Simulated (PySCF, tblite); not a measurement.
# C6H8BBrO: geometry, infrared bands and NMR shifts

Wanted: the infrared bands and NMR shifts of C6H8BBrO (`CCB(Br)c1ccco1`), by calculation.

Programs: tblite 0.8.0 and PySCF 2.14.0, with density-fitted response routines of our own. Each step states its level of theory. These are calculated values for one molecule in the gas phase, unless marked as measured. Atoms count from 0, in the outputs and in this text.

## (1) The molecule as given

17 atoms, charge 0, multiplicity 1; geometry from: force field or distance geometry start.

Bonds of the start (Å): C0–C1 1.52, C1–B2 1.62, B2–Br3 1.99, B2–C4 1.56, C4–C5 1.37, C5–C6 1.38, C6–C7 1.37, C7–O8 1.32, O8–C4 1.32, C0–H9 1.12, C0–H10 1.10, C0–H11 1.12, C1–H12 1.09, C1–H13 1.11, C5–H14 1.08, C6–H15 1.08, C7–H16 1.08.

## (2) Relaxing the molecule with GFN2-xTB

The job: settings as JSON, then the geometry in Å.

```
{"job": {"kind": "relax", "xc": "GFN2-xTB", "basis": "xTB"}, "charge": 0, "multiplicity": 1}
C     -2.349900     0.849300    -0.161900
C     -1.930200    -0.596900    -0.333300
B     -0.614500    -0.927900     0.547300
Br    -0.766700    -2.194900     2.073700
C      0.764400    -0.315900     0.156300
C      1.956500    -0.514800     0.807000
C      2.902200     0.214100     0.105900
C      2.230500     0.812400    -0.929300
O      0.959900     0.472400    -0.882000
H     -2.587600     1.073000     0.908900
H     -1.568600     1.540000    -0.522900
H     -3.280200     1.028900    -0.757500
H     -1.717000    -0.810200    -1.382900
H     -2.749400    -1.265000     0.002000
H      2.130600    -1.104600     1.696200
H      3.953800     0.296300     0.345300
H      2.659200     1.455900    -1.682700
```

Launch:

```
$ OMP_NUM_THREADS=1 python probes_run.py task.json out
```

The driver reads the jobs from task.json and runs them one after another.

The log of the run:

```text
step      E/eV     max force
  0    -716.24224    2.773
  1    -716.42503    1.212
  2    -716.46950    0.893
  3    -716.50528    0.406
  4    -716.51663    0.434
  5    -716.52521    0.270
  6    -716.53067    0.249
  7    -716.53430    0.151
  8    -716.53589    0.136
  9    -716.53705    0.083
 10    -716.53796    0.085
 11    -716.53857    0.054
 12    -716.53895    0.041
 13    -716.53921    0.034
 14    -716.53940    0.032
 15    -716.53953    0.029
 16    -716.53963    0.024
 17    -716.53974    0.025
 18    -716.53987    0.028
 19    -716.54000    0.025
 20    -716.54013    0.027
 21    -716.54026    0.032
 22    -716.54043    0.039
 23    -716.54065    0.042
 24    -716.54087    0.043
 25    -716.54105    0.035
 26    -716.54119    0.030
 27    -716.54132    0.027
 28    -716.54143    0.024
 29    -716.54151    0.022
 30    -716.54157    0.018
 31    -716.54162    0.020
 32    -716.54169    0.022
 33    -716.54175    0.022
 34    -716.54180    0.024
 35    -716.54185    0.021
 36    -716.54189    0.019
 37    -716.54193    0.018
 38    -716.54196    0.012
 39    -716.54198    0.011
 40    -716.54199    0.011
 41    -716.54202    0.014
 42    -716.54204    0.012
 43    -716.54205    0.010
 44    -716.54206    0.007
```

Step by step: (not every step is listed)

```tsv
step	energy from step 0 (eV)	largest force (eV/Å)
0	0.0000	2.7732
1	-0.1828	1.2116
2	-0.2273	0.8930
3	-0.2630	0.4061
4	-0.2744	0.4339
5	-0.2830	0.2701
6	-0.2884	0.2488
7	-0.2921	0.1505
8	-0.2936	0.1361
11	-0.2963	0.0536
14	-0.2972	0.0321
17	-0.2975	0.0255
20	-0.2979	0.0266
23	-0.2984	0.0422
26	-0.2989	0.0298
29	-0.2993	0.0225
32	-0.2994	0.0224
35	-0.2996	0.0205
38	-0.2997	0.0123
39	-0.2997	0.0114
40	-0.2998	0.0114
41	-0.2998	0.0139
42	-0.2998	0.0122
43	-0.2998	0.0103
44	-0.2998	0.0071
```

Close pairs (by a distance rule), those that changed most:

```tsv
bond	before (Å)	after (Å)	change (Å)
B2–Br3	1.990	1.883	-0.106
C4–O8	1.318	1.367	+0.048
C1–B2	1.617	1.585	-0.032
C0–H11	1.119	1.088	-0.032
C0–H9	1.119	1.089	-0.031
B2–C4	1.558	1.528	-0.031
C0–C1	1.516	1.539	+0.024
C5–C6	1.385	1.404	+0.019
```

The next job starts from the end point, and lists it.

## (3) Harmonic vibrations with GFN2-xTB

The job: settings as JSON, then the geometry in Å.

```
{"job": {"kind": "ir", "xc": "GFN2-xTB", "basis": "xTB"}, "charge": 0, "multiplicity": 1}
C     -2.333826     0.852029    -0.161809
C     -1.909795    -0.618775    -0.325443
B     -0.623782    -0.962989     0.534821
Br    -0.753636    -2.092153     2.036384
C      0.750660    -0.380777     0.208848
C      1.975976    -0.533571     0.837994
C      2.910507     0.226375     0.116801
C      2.207654     0.797408    -0.907699
O      0.926906     0.445724    -0.865130
H     -2.564748     1.072935     0.878728
H     -1.536592     1.516265    -0.486926
H     -3.219922     1.057497    -0.757908
H     -1.707625    -0.782799    -1.388487
H     -2.763253    -1.250380    -0.063972
H      2.165720    -1.125498     1.711762
H      3.955013     0.337889     0.322626
H      2.513745     1.452848    -1.700500
```

The log of the run:

```text
mode    cm-1     km/mol
  1     -13.8      0.26
  2      59.6      0.67
  3      96.4      0.95
  4     116.2      1.11
  5     180.2      1.22
  6     202.3      0.73
  7     255.8      0.66
  8     296.4      2.09
  9     431.0     17.66
 10     518.3     38.53
 11     584.1      6.47
 12     652.2      3.09
 13     711.0     25.71
 14     791.1      9.62
 15     832.9      5.13
 16     834.8     46.82
 17     860.1      5.75
 18     862.0      0.22
 19     916.9     66.19
 20     974.6     24.91
 21    1019.9     23.50
 22    1046.7     56.72
 23    1058.9     22.22
 24    1066.3     16.39
 25    1119.3     26.82
 26    1136.5      2.49
 27    1222.6     26.02
 28    1234.2     15.94
 29    1257.0    135.66
 30    1300.9     15.45
 31    1381.7     19.52
 32    1405.7    126.92
 33    1414.6     58.86
 34    1488.6      2.09
 35    1506.1      2.77
 36    1508.4      3.04
 37    1533.0     55.46
 38    2949.7     23.30
 39    2970.8     37.18
 40    3023.9     41.93
 41    3031.7     39.95
 42    3040.4     20.95
 43    3158.1      3.92
 44    3172.3     16.37
 45    3191.1     14.27
```

Hardware: 1 thread of AMD EPYC, shared host.

The strongest bands and the atoms that carry them (share of the mass-weighted mode):

```tsv
cm⁻¹	km/mol	atoms
835	46.8	B2 15 %, H13 13 %, H10 12 %, H12 11 %
917	66.2	B2 28 %, O8 21 %, C5 11 %
1047	56.7	H14 20 %, H15 17 %, C1 13 %
1257	135.7	C4 21 %, B2 18 %, C5 14 %
1406	126.9	C4 26 %, C7 16 %, H10 11 %, H9 10 %
1415	58.9	H10 19 %, H9 18 %, H11 16 %, C4 14 %
1533	55.5	C7 26 %, C6 23 %, C5 21 %, C4 21 %
3024	41.9	H9 78 %, H11 13 %
```

## (4) Shielding tensors: PBE0/pcSseg-1

The job, as its differences from that of step 3:

```diff
@@ -1,2 +1,2 @@
-{"job": {"kind": "ir", "xc": "GFN2-xTB", "basis": "xTB"}, "charge": 0, "multiplicity": 1}
+{"job": {"kind": "nmr", "xc": "PBE0", "basis": "pcSseg-1"}, "charge": 0, "multiplicity": 1}
 C     -2.333826     0.852029    -0.161809
```

Method: GIAO PBE0/pcSseg-1 NMR shielding, non-relativistic, gas phase.

The log of the run:

```text
coarse grid: 68552 points
cycle   1  E = -2906.6459734322  dE =  2.624e-01  |g| = 8.365e-01  |ddm| = 3.921e+00
cycle   2  E = -2906.6247753352  dE =  2.120e-02  |g| = 7.042e-01  |ddm| = 8.727e-01
cycle   3  E = -2906.6984422891  dE = -7.367e-02  |g| = 2.506e-01  |ddm| = 6.002e-01
cycle   4  E = -2906.7094229625  dE = -1.098e-02  |g| = 8.106e-02  |ddm| = 2.030e-01
cycle   5  E = -2906.7108074799  dE = -1.385e-03  |g| = 1.945e-02  |ddm| = 7.652e-02
cycle   6  E = -2906.7108973931  dE = -8.991e-05  |g| = 4.940e-03  |ddm| = 1.993e-02
cycle   7  E = -2906.7109030001  dE = -5.607e-06  |g| = 1.276e-03  |ddm| = 5.339e-03
final grid: 145720 points
cycle   8  E = -2906.7109032786  dE =  5.207e-07  |g| = 1.931e-03  |ddm| = 3.467e-03
cycle   9  E = -2906.7109015701  dE =  1.708e-06  |g| = 3.233e-03  |ddm| = 4.588e-03
cycle  10  E = -2906.7109042521  dE = -2.682e-06  |g| = 3.206e-04  |ddm| = 2.850e-03
cycle  11  E = -2906.7109042747  dE = -2.257e-08  |g| = 3.811e-05  |ddm| = 2.467e-04
cycle  12  E = -2906.7109042749  dE = -2.005e-10  |g| = 1.539e-05  |ddm| = 3.732e-05
converged SCF energy = -2906.7109042749

GIAO shielding tensors (ppm)
atom      isotropic    diamagn.    paramagn.     s11        s22        s33       span
  0 C      174.430     247.321     -72.891    163.844    173.285    186.160     22.316
  1 C      162.458     250.599     -88.141    149.467    163.613    174.293     24.826
  2 B       38.534     188.698    -150.165    -16.745     30.052    102.295    119.040
  3 Br    2263.624    3125.650    -862.026   1734.448   2402.382   2654.041    919.593
  4 C       17.543     253.024    -235.481    -59.933     16.606     95.956    155.889
  5 C       46.788     254.990    -208.202    -48.158     30.499    158.023    206.181
  6 C       67.690     259.282    -191.592    -18.833     60.456    161.448    180.280
  7 C       30.813     249.670    -218.857    -53.041     40.456    105.023    158.064
  8 O       18.444     396.975    -378.531   -148.904    -62.833    267.068    415.972
  9 H       30.740      29.551       1.189     25.973     29.992     36.254     10.281
 10 H       30.219      31.542      -1.323     24.311     30.457     35.890     11.579
 11 H       30.317      28.067       2.250     25.783     27.136     38.032     12.248
 12 H       29.597      31.329      -1.732     26.886     27.403     34.503      7.617
 13 H       29.980      29.679       0.302     24.993     30.723     34.226      9.234
 14 H       23.584      32.435      -8.850     20.007     21.745     29.002      8.995
 15 H       24.871      30.967      -6.096     22.764     25.691     26.158      3.394
 16 H       23.845      29.500      -5.655     20.647     25.107     25.782      5.135
```

It took 97 s on 1 thread of AMD EPYC, shared host; peak memory 1.1 GiB.

Shifts follow as δ = σ(reference) − σ, with reference shieldings (ppm) from runs at the same level and on the same kind of geometry: 1H TMS 31.72, 13C TMS 186.9, 17O H2O 336.1, 11B BF3·OEt2 100.1, 79Br HBr 2622. The references are single molecules in the gas phase, so shifts against H2O, NH3, PH3, H3PO4 or CFCl3 are not on the usual liquid scales and can be off by tens of ppm. Atoms listed in one row are averaged.

```tsv
atoms	environment	σ (ppm)	δ (ppm)	δ scaled to CDCl3
C4	substituted aromatic carbon next to the ring oxygen	17.5	169.4	163.4
C7	aromatic CH next to the ring oxygen	30.8	156.1	150.5
C5	aromatic CH	46.8	140.1	134.9
C6	aromatic CH	67.7	119.2	114.5
C1	sp3 CH2 bonded to B	162.5	24.5	22.0
C0	methyl carbon	174.4	12.5	10.3
H14	hydrogen on an aromatic CH	23.58	8.13	7.77
H16	hydrogen on an aromatic CH next to the ring oxygen	23.85	7.87	7.53
H15	hydrogen on an aromatic CH	24.87	6.85	6.56
H12, H13	hydrogen on an sp3 CH2 bonded to B	29.79	1.93	1.92
H9, H10, H11	hydrogen on a methyl carbon	30.43	1.29	1.32
B2	boron bonded to 2 C, Br	38.5	61.5	–
Br3	bromine bonded to B	2264	358	–
O8	aromatic ring oxygen	18.4	317.6	–
```

The scaled column applies a straight-line fit of computed shieldings to shifts measured in CDCl3, with any fitted terms for Cl, Br or S neighbours (root-mean-square error 0.16 ppm for H, 1.9 ppm for C).

The run also stored atomic charges by several schemes (e):

```tsv
atoms	Mulliken	IAO	Hirshfeld	ESP fit
C0	-0.31	-0.40	-0.11	-0.42
C1	-0.46	-0.40	-0.15	0.27
B2	0.56	0.12	0.13	-0.21
Br3	-0.26	-0.02	-0.05	-0.09
C4	-0.01	0.01	-0.04	0.35
C5	-0.10	-0.16	-0.06	-0.31
C6	-0.16	-0.23	-0.08	-0.16
C7	0.19	0.04	0.03	-0.15
O8	-0.38	-0.21	-0.04	-0.12
```

Mayer bond orders: C0–C1 1.04, C1–B2 1.00, B2–Br3 1.06, B2–C4 1.05, C4–C5 1.49, C5–C6 1.32, C6–C7 1.53, C7–O8 1.14, O8–C4 0.97.

Ring of atoms C4, C5, C6, C7, O8: NICS(0) -10.7, NICS(1) -10.4, NICS(1)zz -25.9 ppm (means of both faces).

## (5) Summary of results

| quantity | value |
| --- | --- |
| strongest single infrared mode (GFN2-xTB) | 1257 cm⁻¹, 136 km/mol |
| zero-point energy (GFN2-xTB) | 80.6 kcal/mol |
| 13C shifts against TMS (PBE0/pcSseg-1) | 169.4, 156.1, 140.1, 119.2, 24.5, 12.5 ppm |
| 1H shifts against TMS (PBE0/pcSseg-1, means over atoms taken as alike) | 8.13, 7.87, 6.85, 1.93, 1.29 ppm |
| 11B shifts against BF3·OEt2 (PBE0/pcSseg-1) | 61.5 ppm |
| 79Br shifts against HBr (PBE0/pcSseg-1) | 358 ppm |
| 17O shifts against H2O (PBE0/pcSseg-1) | 317.6 ppm |

**Reading.** Over 44 steps the energy fell by 0.300 eV; of the close pairs, B2–Br3 changed most, 1.990 to 1.883 Å. The lowest mode is slightly imaginary (14i cm⁻¹), a soft motion within the noise of the Hessian, so the minimum is not strictly shown. The strongest single mode, at 1257 cm⁻¹, has its largest shares on C4, B2 and C5 (the list is cut at 3 atoms). GFN2-xTB is a fitted tight-binding method: band positions and strengths are rough. Its intensities can rank the bands wrongly. At PBE0/pcSseg-1: The largest span, 920 ppm, is at Br3, where the paramagnetic term is -862 ppm. NICS(1)zz of -26 ppm above the planar ring from C4 marks a diatropic (aromatic) ring current. Spin-orbit coupling is left out, which matters for shieldings and couplings at and beside the heavy atoms.
